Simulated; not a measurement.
**CH2B2ClFO: an energy map over bond length C5–H8 and angle H8–C5–B4**

Aim: map the energy of CH2B2ClFO, SMILES FB(Cl)B1CO1 over two coordinates, and find its wells, ridges and stiffness.

The runs use an electronic-structure code; RKS PBE0-D4/def2-SVP.

### Step 1. The system as given

8 atoms, charge 0, spin multiplicity 1.

Atoms are counted from 1 here; the program's logs count them from 0.

Bond lengths: F1–B2 1.330 Å, B2–Cl3 1.769 Å, B2–B4 1.683 Å, B4–C5 1.537 Å, B4–O6 1.348 Å, C5–O6 1.497 Å, C5–H7 1.105 Å, C5–H8 1.105 Å. Angles: F1–B2–Cl3 117.5°, F1–B2–B4 124.3°, Cl3–B2–B4 118.1°, B2–B4–C5 156.8°, B2–B4–O6 140.9°, C5–B4–O6 62.1°, B4–C5–O6 52.7°, B4–C5–H7 121.9°, B4–C5–H8 121.8°, O6–C5–H7 113.1°, O6–C5–H8 113.2°, H7–C5–H8 115.2°, B4–O6–C5 65.2°.

Geometry (Å):

```xyz
8
CH2B2ClFO
F    -1.22680    2.34003    0.33022
B    -0.49452    1.33934    0.81020
Cl    0.27423    1.57253    2.38592
B    -0.20138   -0.10107   -0.00956
C     0.56667   -1.08402   -0.90817
O    -0.67798   -1.35668   -0.12243
H     1.44328   -1.64739   -0.54097
H     0.40870   -1.11984   -2.00102
```

This geometry comes from a loose relaxation at PBE in a small basis, which is not shown.

### Step 2. The minimum at this level

The input, input.yaml:

```yaml
crystal:
  periodic: [false, false, false]
  atoms:
    - { symbol: F, position_ang: [-1.226804, 2.34003, 0.330223] }
    - { symbol: B, position_ang: [-0.494516, 1.339341, 0.810204] }
    - { symbol: Cl, position_ang: [0.274232, 1.572532, 2.385922] }
    - { symbol: B, position_ang: [-0.201377, -0.101074, -0.00956] }
    - { symbol: C, position_ang: [0.566668, -1.084022, -0.908166] }
    - { symbol: O, position_ang: [-0.677983, -1.356679, -0.122429] }
    - { symbol: H, position_ang: [1.443278, -1.647386, -0.540974] }
    - { symbol: H, position_ang: [0.408701, -1.119842, -2.00102] }
basis:
  gaussian: { orbitals: def2-SVP }
hamiltonian:
  xc: pbe0
  dispersion: d4
output:
  forces: true
relax:
  f_tol: 0.003
  max_steps: 120
```

The run is started by

```
$ dft run input.yaml --threads 1 --pin off --max-ram 2560MiB --backend cpu --events-out ev --progress --plain --runs-dir out
```

The log of the run, shortened:

```text
Warning: RAYON_NUM_THREADS=1 ignored (pool sized by the plan → 1); use --threads N
[...]
Functional definition: PBE0
[...]
1056 factors; integrals over basis functions are off by at most 4.0e-4 eV
[...]
mean field -19689.52983580 eV, -723.5768754232 hartree, gradient 1.7e-5 eV, S^2 0.000000; 0 other end points of the search recorded, 0 dependent functions left out
[...]
reference -19689.52986021 eV, -723.5768763199 hartree; 26, 26 occupied and 72, 72 virtual orbitals, 1056 factors
relax step   1: F+E_penalty+E_count = -19689.66449690 eV  Δ(F+E_penalty+E_count) = +0.000e0 eV  max|allowed force component| = 8.096e-1 eV/Å  Δτ_max = 0.0000 Å  (27 SCF iters, accepted)
[...]
relax step   6: F+E_penalty+E_count = -19689.68669485 eV  Δ(F+E_penalty+E_count) = -3.877e-5 eV  max|allowed force component| = 6.334e-3 eV/Å  Δτ_max = 0.0067 Å  (25 SCF iters, accepted)
[...]
relax step   7: F+E_penalty+E_count = -19689.68670046 eV  Δ(F+E_penalty+E_count) = -5.608e-6 eV  max|allowed force component| = 1.585e-3 eV/Å  Δτ_max = 0.0029 Å  (24 SCF iters, accepted)
1056 factors; integrals over basis functions are off by at most 3.8e-4 eV
[...]
mean field -19689.55169241 eV, -723.5776786386 hartree, gradient 1.8e-5 eV, S^2 0.000000; 1 other end points of the search recorded, 0 dependent functions left out
[...]
reference -19689.55171671 eV, -723.5776795316 hartree; 26, 26 occupied and 72, 72 virtual orbitals, 1056 factors
Total energy: -19689.68672476 eV, -723.5826409859 hartree
Atom 0 at    -1.212958     2.321443     0.323967 Å, force    -0.000595     0.000688     0.000109 eV/Å
Atom 1 at    -0.486189     1.338096     0.813056 Å, force     0.001437    -0.001585     0.000200 eV/Å
Atom 2 at     0.247519     1.575759     2.390448 Å, force    -0.000267     0.000139    -0.000669 eV/Å
Atom 3 at    -0.183141    -0.099968    -0.011327 Å, force    -0.001146     0.000796     0.000839 eV/Å
Atom 4 at     0.558714    -1.085955    -0.907953 Å, force    -0.000481     0.000393     0.000667 eV/Å
Atom 5 at    -0.657655    -1.341060    -0.118629 Å, force     0.000720     0.000370    -0.000999 eV/Å
Atom 6 at     1.433379    -1.644218    -0.554433 Å, force     0.000320    -0.000227     0.000070 eV/Å
Atom 7 at     0.392531    -1.121197    -1.990930 Å, force     0.000013    -0.000573    -0.000216 eV/Å
Dipole moment:     0.216976    -0.032482    -0.172920 e Å
```

Wall time 39 s (1 thread of Arm Neoverse V2, shared host); peak memory 0.2 GiB.

Along the way: (the energy doesn't fall at every step)

```csv
step,energy from step 1 (eV),largest force component (eV/Å)
1,0.0000,0.8096
2,-0.0173,0.3206
3,-0.0092,0.4070
4,-0.0213,0.1494
5,-0.0222,0.0164
6,-0.0222,0.0063
7,-0.0222,0.0016
```

Close pairs (by a distance rule), those that changed most:

```csv
bond,before (Å),after (Å),change (Å)
C5–O6,1.497,1.472,-0.025
B4–O6,1.348,1.333,-0.015
B2–Cl3,1.769,1.756,-0.013
F1–B2,1.330,1.317,-0.013
B4–C5,1.537,1.525,-0.012
C5–H7,1.105,1.096,-0.009
C5–H8,1.105,1.096,-0.009
B2–B4,1.683,1.685,+0.002
```

### Step 3. The grid

First coordinate, bond length C5–H8: 15 values from 0.899 to 1.644 Å. Second coordinate, angle H8–C5–B4: 15 values from 76.9 to 166.9 °.

Nothing else is relaxed (all other coordinates rigid). Energies count from the relaxed molecule at the same level.

Below, 3 of the grid's runs; all are launched alike.

### Step 4. Grid point bond length C5–H8 = 1.112 Å, angle H8–C5–B4 = 121.9°

The input, input.yaml:

```yaml
crystal:
  periodic: [false, false, false]
  atoms:
    - { symbol: F, position_ang: [-1.212958, 2.321443, 0.323967] }
    - { symbol: B, position_ang: [-0.486189, 1.338096, 0.813056] }
    - { symbol: Cl, position_ang: [0.247519, 1.575759, 2.390448] }
    - { symbol: B, position_ang: [-0.183141, -0.099968, -0.011327] }
    - { symbol: C, position_ang: [0.558714, -1.085955, -0.907953] }
    - { symbol: O, position_ang: [-0.657655, -1.34106, -0.118629] }
    - { symbol: H, position_ang: [1.433379, -1.644218, -0.554433] }
    - { symbol: H, position_ang: [0.390701, -1.122329, -2.006585] }
basis:
  gaussian: { orbitals: def2-SVP }
hamiltonian:
  xc: pbe0
  dispersion: d4
output:
  forces: true
```

The run is started by

```
$ dft run input.yaml --threads 1 --pin off --max-ram 2560MiB --backend cpu --events-out ev --progress --plain --runs-dir out
```

The log of the run, shortened:

```text
Warning: RAYON_NUM_THREADS=1 ignored (pool sized by the plan → 1); use --threads N
[...]
[... 1 set-up line as earlier in the session ...]
[...]
950 factors; integrals over basis functions are off by at most 9.8e-4 eV
[...]
mean field -19689.54753051 eV, -723.5775256915 hartree, gradient 2.0e-5 eV, S^2 0.000000; 0 other end points of the search recorded, 0 dependent functions left out
[...]
reference -19689.54755479 eV, -723.5775265837 hartree; 26, 26 occupied and 72, 72 virtual orbitals, 950 factors
Total energy: -19689.68254758 eV, -723.5824874775 hartree
Atom 0 at    -1.212958     2.321443     0.323967 Å, force    -0.000345     0.000230     0.000128 eV/Å
Atom 1 at    -0.486189     1.338096     0.813056 Å, force     0.001351    -0.000511     0.000401 eV/Å
Atom 2 at     0.247519     1.575759     2.390448 Å, force    -0.000363    -0.000090    -0.000846 eV/Å
Atom 3 at    -0.183141    -0.099968    -0.011327 Å, force     0.000717     0.006879    -0.008316 eV/Å
Atom 4 at     0.558714    -1.085955    -0.907953 Å, force    -0.091852    -0.010889    -0.487227 eV/Å
Atom 5 at    -0.657655    -1.341060    -0.118629 Å, force     0.009862    -0.007022    -0.008018 eV/Å
Atom 6 at     1.433379    -1.644218    -0.554433 Å, force     0.000284    -0.005209    -0.009512 eV/Å
Atom 7 at     0.390701    -1.122329    -2.006585 Å, force     0.080346     0.016612     0.513391 eV/Å
Dipole moment:     0.216691    -0.032292    -0.171542 e Å
```

It took 3.9 s on 1 thread of Arm Neoverse V2, shared host; peak memory 0.18 GiB.

On the map this point reads 0.10 kcal/mol.

### Step 5. Point bond length C5–H8 = 0.899 Å, angle H8–C5–B4 = 115.4°

Edit input.yaml of step 4 so:

```diff
@@ -10,3 +10,3 @@
     - { symbol: H, position_ang: [1.433379, -1.644218, -0.554433] }
-    - { symbol: H, position_ang: [0.390701, -1.122329, -2.006585] }
+    - { symbol: H, position_ang: [0.355881, -1.039754, -1.782553] }
 basis:
```

The run is started by

```
$ dft run input.yaml --threads 1 --pin off --max-ram 2560MiB --backend cpu --events-out ev --progress --plain --runs-dir out
```

The log of the run, shortened:

```text
Warning: RAYON_NUM_THREADS=1 ignored (pool sized by the plan → 1); use --threads N
[...]
[... 1 set-up line as earlier in the session ...]
[...]
946 factors; integrals over basis functions are off by at most 1.1e-3 eV
[...]
mean field -19688.51729813 eV, -723.5396653501 hartree, gradient 2.1e-5 eV, S^2 0.000000; 0 other end points of the search recorded, 0 dependent functions left out
[...]
reference -19688.51732221 eV, -723.5396662350 hartree; 26, 26 occupied and 72, 72 virtual orbitals, 946 factors
Total energy: -19688.65276054 eV, -723.5446435016 hartree
Atom 0 at    -1.212958     2.321443     0.323967 Å, force    -0.006126     0.010311    -0.000865 eV/Å
Atom 1 at    -0.486189     1.338096     0.813056 Å, force     0.003327    -0.030249    -0.012899 eV/Å
Atom 2 at     0.247519     1.575759     2.390448 Å, force     0.002905     0.002902     0.003241 eV/Å
Atom 3 at    -0.183141    -0.099968    -0.011327 Å, force    -0.014824    -0.079179     0.312199 eV/Å
Atom 4 at     0.558714    -1.085955    -0.907953 Å, force     2.474798    -0.338135    11.894715 eV/Å
Atom 5 at    -0.657655    -1.341060    -0.118629 Å, force    -0.114531     0.115125     0.157410 eV/Å
Atom 6 at     1.433379    -1.644218    -0.554433 Å, force    -0.050200     0.060433    -0.188262 eV/Å
Atom 7 at     0.355881    -1.039754    -1.782553 Å, force    -2.295349     0.258790   -12.165540 eV/Å
Dipole moment:     0.223358    -0.028915    -0.180861 e Å
```

Run time: 3.7 s. Hardware: 1 thread of Arm Neoverse V2, shared host; peak memory 0.18 GiB.

That is 23.8 kcal/mol from the zero.

### Step 6. Grid point bond length C5–H8 = 1.272 Å, angle H8–C5–B4 = 166.9°

Edit input.yaml of step 5 so:

```diff
@@ -10,3 +10,3 @@
     - { symbol: H, position_ang: [1.433379, -1.644218, -0.554433] }
-    - { symbol: H, position_ang: [0.355881, -1.039754, -1.782553] }
+    - { symbol: H, position_ang: [1.022693, -1.781924, -1.86625] }
 basis:
```

The run is started by

```
$ dft run input.yaml --threads 1 --pin off --max-ram 2560MiB --backend cpu --events-out ev --progress --plain --runs-dir out
```

The log of the run, shortened:

```text
Warning: RAYON_NUM_THREADS=1 ignored (pool sized by the plan → 1); use --threads N
[...]
[... 1 set-up line as earlier in the session ...]
[...]
952 factors; integrals over basis functions are off by at most 8.3e-4 eV
[...]
mean field -19687.64212784 eV, -723.5075034351 hartree, gradient 2.5e-5 eV, S^2 0.000000; 0 other end points of the search recorded, 0 dependent functions left out
[...]
reference -19687.64215095 eV, -723.5075042843 hartree; 26, 26 occupied and 72, 72 virtual orbitals, 952 factors
Total energy: -19687.77719549 eV, -723.5124670797 hartree
Atom 0 at    -1.212958     2.321443     0.323967 Å, force     0.027719    -0.075676     0.006990 eV/Å
Atom 1 at    -0.486189     1.338096     0.813056 Å, force     0.025948     0.197883     0.085923 eV/Å
Atom 2 at     0.247519     1.575759     2.390448 Å, force    -0.028446    -0.025344    -0.045293 eV/Å
Atom 3 at    -0.183141    -0.099968    -0.011327 Å, force     0.111578     0.023754    -1.069855 eV/Å
Atom 4 at     0.558714    -1.085955    -0.907953 Å, force     2.960947    -2.946794    -1.876167 eV/Å
Atom 5 at    -0.657655    -1.341060    -0.118629 Å, force    -0.100544    -0.524837    -0.141978 eV/Å
Atom 6 at     1.433379    -1.644218    -0.554433 Å, force     0.373127     0.593816     2.625771 eV/Å
Atom 7 at     1.022693    -1.781924    -1.866250 Å, force    -3.370329     2.757199     0.414609 eV/Å
Dipole moment:     0.255801    -0.072871    -0.071442 e Å
```

It took 3.7 s on 1 thread of Arm Neoverse V2, shared host; peak memory 0.18 GiB.

That is 44.0 kcal/mol from the zero.

### Step 7. The map

225 points were computed. Energies in kcal/mol, from the relaxed molecule at the same level:

```tsv
angle H8–C5–B4 (°) ↓, bond length C5–H8 (Å) →	0.899	0.952	1.005	1.059	1.112	1.165	1.218	1.272	1.325	1.378	1.431	1.485	1.538	1.591	1.644
166.9	62.7	50.1	42.5	38.5	37.4	38.3	40.6	44.0	48.0	52.5	57.2	62.1	67.0	71.8	76.6
160.4	52.4	39.9	32.4	28.5	27.5	28.5	31.0	34.5	38.7	43.4	48.3	53.4	58.6	63.7	68.7
154.0	43.8	31.3	23.9	20.1	19.2	20.3	22.9	26.6	31.0	35.8	40.9	46.3	51.6	56.9	62.2
147.6	36.6	24.2	16.9	13.2	12.4	13.6	16.3	20.2	24.7	29.6	34.9	40.5	46.0	51.5	57.0
141.1	30.9	18.6	11.3	7.7	7.0	8.3	11.1	15.1	19.7	24.8	30.2	35.9	41.6	47.3	53.0
134.7	26.8	14.5	7.3	3.8	3.2	4.6	7.5	11.6	16.3	21.5	27.0	32.9	38.7	44.5	50.2
128.3	24.2	12.0	4.8	1.4	0.9	2.4	5.4	9.5	14.3	19.6	25.2	31.1	37.0	42.9	48.7
121.9	23.2	11.1	4.0	0.6	0.1	1.7	4.7	8.9	13.8	19.1	24.7	30.7	36.6	42.5	48.4
115.4	23.8	11.8	4.7	1.4	0.9	2.5	5.6	9.8	14.7	20.0	25.7	31.6	37.5	43.5	49.3
109.0	26.1	14.1	7.0	3.7	3.3	4.9	8.0	12.2	17.0	22.4	28.0	33.9	39.8	45.7	51.5
102.6	30.0	18.0	11.0	7.7	7.3	8.8	11.9	16.1	20.9	26.2	31.7	37.6	43.4	49.2	54.9
96.1	35.8	23.8	16.8	13.4	13.0	14.5	17.5	21.6	26.4	31.6	37.0	42.7	48.4	54.1	59.6
89.7	43.2	31.2	24.1	20.8	20.3	21.7	24.7	28.7	33.3	38.4	43.7	49.2	54.7	60.2	65.6
83.3	52.4	40.4	33.3	29.9	29.3	30.6	33.4	37.3	41.8	46.7	51.8	57.1	62.4	67.7	72.8
76.9	63.5	51.4	44.3	40.7	40.0	41.2	43.9	47.5	51.8	56.5	61.3	66.4	71.4	76.4	81.2
```

On the same grid, largest force on an atom (eV/Å):

| angle H8–C5–B4 (°) ↓, bond length C5–H8 (Å) → | 0.899 | 0.952 | 1.005 | 1.059 | 1.112 | 1.165 | 1.218 | 1.272 | 1.325 | 1.378 | 1.431 | 1.485 | 1.538 | 1.591 | 1.644 |
| --- | --- | --- | --- | --- | --- | --- | --- | --- | --- | --- | --- | --- | --- | --- | --- |
| 166.9 | 13.6 | 9.2 | 6.2 | 4.4 | 3.7 | 3.8 | 4.1 | 4.6 | 4.9 | 5.1 | 5.1 | 5.1 | 4.9 | 4.8 | 4.6 |
| 160.4 | 13.3 | 8.9 | 5.8 | 3.9 | 3.2 | 3.4 | 3.9 | 4.4 | 4.7 | 4.9 | 4.9 | 4.9 | 4.7 | 4.5 | 4.4 |
| 154.0 | 13.1 | 8.6 | 5.4 | 3.4 | 2.7 | 3.0 | 3.7 | 4.2 | 4.5 | 4.6 | 4.6 | 4.7 | 4.7 | 4.6 | 4.5 |
| 147.6 | 12.9 | 8.3 | 5.0 | 2.9 | 2.2 | 2.7 | 3.4 | 3.9 | 4.2 | 4.5 | 4.6 | 4.7 | 4.7 | 4.7 | 4.6 |
| 141.1 | 12.7 | 8.1 | 4.7 | 2.4 | 1.7 | 2.4 | 3.1 | 3.8 | 4.2 | 4.5 | 4.6 | 4.7 | 4.8 | 4.7 | 4.6 |
| 134.7 | 12.6 | 7.9 | 4.4 | 1.9 | 1.2 | 2.1 | 3.0 | 3.7 | 4.2 | 4.5 | 4.7 | 4.8 | 4.8 | 4.8 | 4.7 |
| 128.3 | 12.5 | 7.8 | 4.2 | 1.6 | 0.7 | 2.0 | 3.0 | 3.7 | 4.2 | 4.5 | 4.7 | 4.8 | 4.8 | 4.8 | 4.7 |
| 121.9 | 12.4 | 7.7 | 4.1 | 1.4 | 0.5 | 2.0 | 3.0 | 3.7 | 4.2 | 4.5 | 4.7 | 4.8 | 4.9 | 4.8 | 4.8 |
| 115.4 | 12.4 | 7.7 | 4.1 | 1.5 | 0.8 | 2.1 | 3.1 | 3.8 | 4.2 | 4.5 | 4.7 | 4.9 | 4.9 | 4.8 | 4.8 |
| 109.0 | 12.4 | 7.7 | 4.3 | 1.8 | 1.3 | 2.4 | 3.2 | 3.9 | 4.3 | 4.6 | 4.8 | 4.9 | 4.9 | 4.8 | 4.7 |
| 102.6 | 12.5 | 7.9 | 4.5 | 2.3 | 1.8 | 2.7 | 3.6 | 4.2 | 4.6 | 4.8 | 4.9 | 4.9 | 4.9 | 4.8 | 4.7 |
| 96.1 | 12.6 | 8.1 | 4.8 | 2.9 | 2.4 | 3.1 | 4.0 | 4.5 | 4.9 | 5.1 | 5.2 | 5.3 | 5.2 | 5.1 | 5.0 |
| 89.7 | 12.8 | 8.4 | 5.3 | 3.5 | 3.0 | 3.5 | 4.3 | 4.9 | 5.2 | 5.4 | 5.5 | 5.6 | 5.5 | 5.5 | 5.3 |
| 83.3 | 13.1 | 8.8 | 5.8 | 4.1 | 3.7 | 3.9 | 4.5 | 5.1 | 5.5 | 5.7 | 5.8 | 5.8 | 5.8 | 5.7 | 5.6 |
| 76.9 | 13.5 | 9.3 | 6.4 | 4.9 | 4.3 | 4.4 | 4.7 | 5.2 | 5.6 | 5.8 | 5.9 | 6.0 | 6.0 | 5.9 | 5.8 |

The dipole moment (D) at each point:

```
angle H8–C5–B4 (°) ↓, bond length C5–H8 (Å) →  0.899  0.952  1.005  1.059  1.112  1.165  1.218  1.272  1.325  1.378  1.431  1.485  1.538  1.591  1.644
                                        166.9   1.28   1.30   1.33   1.34   1.35   1.35   1.34   1.32   1.30   1.27   1.24   1.20   1.16   1.13   1.09
                                        160.4   1.26   1.28   1.30   1.31   1.31   1.30   1.29   1.27   1.24   1.21   1.18   1.14   1.11   1.07   1.04
                                        154.0   1.26   1.28   1.29   1.29   1.29   1.28   1.26   1.24   1.21   1.18   1.15   1.11   1.07   1.04   1.01
                                        147.6   1.28   1.29   1.29   1.29   1.29   1.27   1.25   1.23   1.20   1.17   1.13   1.09   1.06   1.02   1.00
                                        141.1   1.30   1.30   1.31   1.30   1.29   1.28   1.26   1.23   1.20   1.16   1.13   1.09   1.05   1.02   0.99
                                        134.7   1.32   1.32   1.32   1.32   1.31   1.29   1.26   1.23   1.20   1.17   1.13   1.09   1.06   1.02   0.99
                                        128.3   1.34   1.34   1.34   1.33   1.32   1.30   1.28   1.25   1.21   1.18   1.14   1.10   1.06   1.03   1.00
                                        121.9   1.36   1.37   1.36   1.35   1.34   1.32   1.29   1.26   1.23   1.19   1.15   1.11   1.08   1.04   1.01
                                        115.4   1.39   1.39   1.38   1.37   1.35   1.33   1.31   1.27   1.24   1.21   1.17   1.13   1.09   1.06   1.03
                                        109.0   1.41   1.40   1.40   1.38   1.37   1.35   1.32   1.29   1.26   1.22   1.19   1.15   1.11   1.08   1.05
                                        102.6   1.42   1.42   1.41   1.40   1.38   1.36   1.33   1.31   1.27   1.24   1.21   1.17   1.14   1.10   1.08
                                         96.1   1.44   1.43   1.42   1.41   1.39   1.37   1.35   1.32   1.29   1.26   1.23   1.19   1.16   1.13   1.11
                                         89.7   1.44   1.44   1.43   1.41   1.40   1.38   1.36   1.33   1.31   1.28   1.25   1.22   1.19   1.17   1.15
                                         83.3   1.44   1.43   1.43   1.41   1.40   1.38   1.37   1.35   1.33   1.30   1.28   1.26   1.23   1.21   1.19
                                         76.9   1.43   1.42   1.42   1.41   1.39   1.38   1.37   1.36   1.34   1.33   1.31   1.29   1.28   1.26   1.25
```

### Step 8. Summary of results

| quantity | value |
| --- | --- |
| lowest point | bond length C5–H8 = 1.112 Å, angle H8–C5–B4 = 121.9°, 0.10 kcal/mol |
| highest computed point | bond length C5–H8 = 1.644 Å, angle H8–C5–B4 = 76.9°, 81.1 kcal/mol above the lowest |
| largest force on an atom (eV/Å) | 0.5 at bond length C5–H8 = 1.112 Å, angle H8–C5–B4 = 121.9° to 13.6 at bond length C5–H8 = 0.899 Å, angle H8–C5–B4 = 166.9°; 0.5 at the lowest point |
| dipole moment (D) | 0.99 at bond length C5–H8 = 1.644 Å, angle H8–C5–B4 = 141.1° to 1.44 at bond length C5–H8 = 0.899 Å, angle H8–C5–B4 = 89.7°; 1.34 at the lowest point |
| time for the whole task | 16 min on 1 thread, shared host |

**Reading.** The lowest computed point is at bond length C5–H8 = 1.112 Å, angle H8–C5–B4 = 121.9°, 0.10 kcal/mol from the relaxed molecule at the same level. The grid is coarse, so the lowest point of the scanned range may lie between grid points; coordinates that were held can hide deeper minima. The grid shows no well of another kind. The highest computed point, bond length C5–H8 = 1.644 Å, angle H8–C5–B4 = 76.9°, lies 81.1 kcal/mol above the lowest. Round the minimum the two coordinates are nearly uncoupled.
